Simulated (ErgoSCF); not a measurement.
**BLYP/cc-pVDZ run of C2H6O (ethanol)**

Aim: the electronic atomisation energy of C2H6O (ethanol) at BLYP/cc-pVDZ, from 4 runs. 

The calculation is run with ErgoSCF 3.8.

17 further runs of the same task are left out: 3 that didn't finish, 14 set aside as unsound or not needed.

## (1) Starting point

The species is C2H6O (9 atoms), meant as a singlet with charge 0. SMILES: `CCO`. The shape is that of a PBE0-D4/def2-TZVP optimisation. This is one conformer, not always the lowest.

Bond lengths: C1–C2 1.513 Å, C2–O3 1.413 Å, C1–H4 1.093 Å, C1–H5 1.092 Å, C1–H6 1.095 Å, C2–H7 1.093 Å, C2–H8 1.099 Å, O3–H9 0.961 Å. Some angles: C1–C2–O3 112.9°, C1–C2–H7 110.3°, C1–C2–H8 110.2°, O3–C2–H7 105.5°, O3–C2–H8 110.8°, C2–C1–H4 110.8°, C2–C1–H5 110.6°, C2–C1–H6 111.1°, C2–O3–H9 108.2°, H7–C2–H8 107.0°.

## (2) A single-point energy at BLYP/cc-pVDZ

run.inp

```
set_nthreads(1)
scf.output_mulliken_pop = 1
XC.sparse_mode = 0
scf.use_diagonalization = 1
scf.max_number_of_iterations = 120
basis = "cc-pVDZ"
charge = 0
XC.angint = 41
XC.radint = 1e-11
tmpdir = "."
molecule_inline Angstrom
C     -0.536400     0.571600    -0.468400
C      0.307400    -0.600000    -0.015300
O      1.205500    -0.261400     1.021600
H     -1.182000     0.285400    -1.302900
H      0.097600     1.400900    -0.789000
H     -1.181600     0.928100     0.340800
H      0.932300    -0.956600    -0.837500
H     -0.337800    -1.437600     0.285600
H      0.695000     0.069600     1.765000
EOF
run "BLYP"
```

The basis set cc-pVDZ is read from a file made from the Basis Set Exchange's data (not shown).

Started as:

```bash
ergo < run.inp
```

The program printed:

```text
[...]
INDF Weighted mixed functional:
[...]
INSC Energy   1 =        -55.36561754307
[...]
INDE E_LUMO =          0.03243105066
[...]
INSC Energy  25 =       -154.96606107068  ( diff     -0.000000000004349 )
[...]
RESC CONVERGED after  25 iterations.
RESC FINAL ENERGY:       -154.96606107068
[...]
INSC SCF: dipole_moment_x [atomic units] =      -0.53853867
INSC SCF: dipole_moment_y [atomic units] =       0.09107812
INSC SCF: dipole_moment_z [atomic units] =       0.06962751
[...]
```

Wall time 30 s (1 thread of Arm Neoverse V1, shared host); peak memory 0.26 GiB.

## (3) The C atom, same level

ergo.in

```
# BLYP on C
set_nthreads("env")
molecule_inline
C    0.00000000   0.00000000   0.00000000
EOF
XC.sparse_mode = 0
scf.use_diagonalization = 1
scf.max_number_of_iterations = 120
XC.radint = 1e-11
basis = "cc-pVDZ"
XC.angint = 41
spin_polarization = 2
tmpdir = "."
scf.output_mulliken_pop = 1
run "BLYP"
```

The basis set cc-pVDZ is read from a file made from the Basis Set Exchange's data (not shown).

Run the same way, it converges to -37.83784 Eh (log not shown).

## (4) The H atom

input.ego

```
set_nthreads("env")
molecule_inline Angstrom
H      0.000000     0.000000     0.000000
EOF
spin_polarization = 1
basis = "cc-pVDZ"
XC.radint = 1e-11
charge = 0
XC.sparse_mode = 0
tmpdir = "."
XC.angint = 41
scf.use_diagonalization = 1
scf.max_number_of_iterations = 120
scf.output_mulliken_pop = 1
run "BLYP"
```

The basis set cc-pVDZ is read from a file made from the Basis Set Exchange's data (not shown).

Run the same way, it converges to -0.49640 Eh (log not shown).

## (5) The O atom

run.inp

```
set_nthreads(1)
scf.output_mulliken_pop = 1
XC.radint = 1e-11
tmpdir = "."
XC.angint = 41
charge = 0
scf.use_diagonalization = 1
spin_polarization = 2
XC.sparse_mode = 0
basis = "cc-pVDZ"
scf.max_number_of_iterations = 120
molecule_inline
O    0.00000000   0.00000000   0.00000000
EOF
run "BLYP"
```

The basis set cc-pVDZ is read from a file made from the Basis Set Exchange's data (not shown).

Run the same way, it converges to -75.05452 Eh (log not shown).

## (6) Summary of results

At BLYP/cc-pVDZ:

| quantity | value |
| --- | --- |
| molecule: total energy | -154.96606 Eh |
| molecule: dipole moment | 1.40 D |
| C atom: total energy | -37.83784 Eh |
| C atom: dipole moment | 0.00 D |
| C atom: ⟨S²⟩ | 2.002 |
| H atom: total energy | -0.49640 Eh |
| H atom: dipole moment | 0.00 D |
| H atom: ⟨S²⟩ | 0.750 |
| O atom: total energy | -75.05452 Eh |
| O atom: dipole moment | 0.00 D |
| O atom: ⟨S²⟩ | 2.002 |
| electronic atomisation energy | 34.217 eV |

Taking the molecule apart into free atoms costs 34.22 eV (789 kcal/mol), before zero-point energy and without spin-orbit coupling.
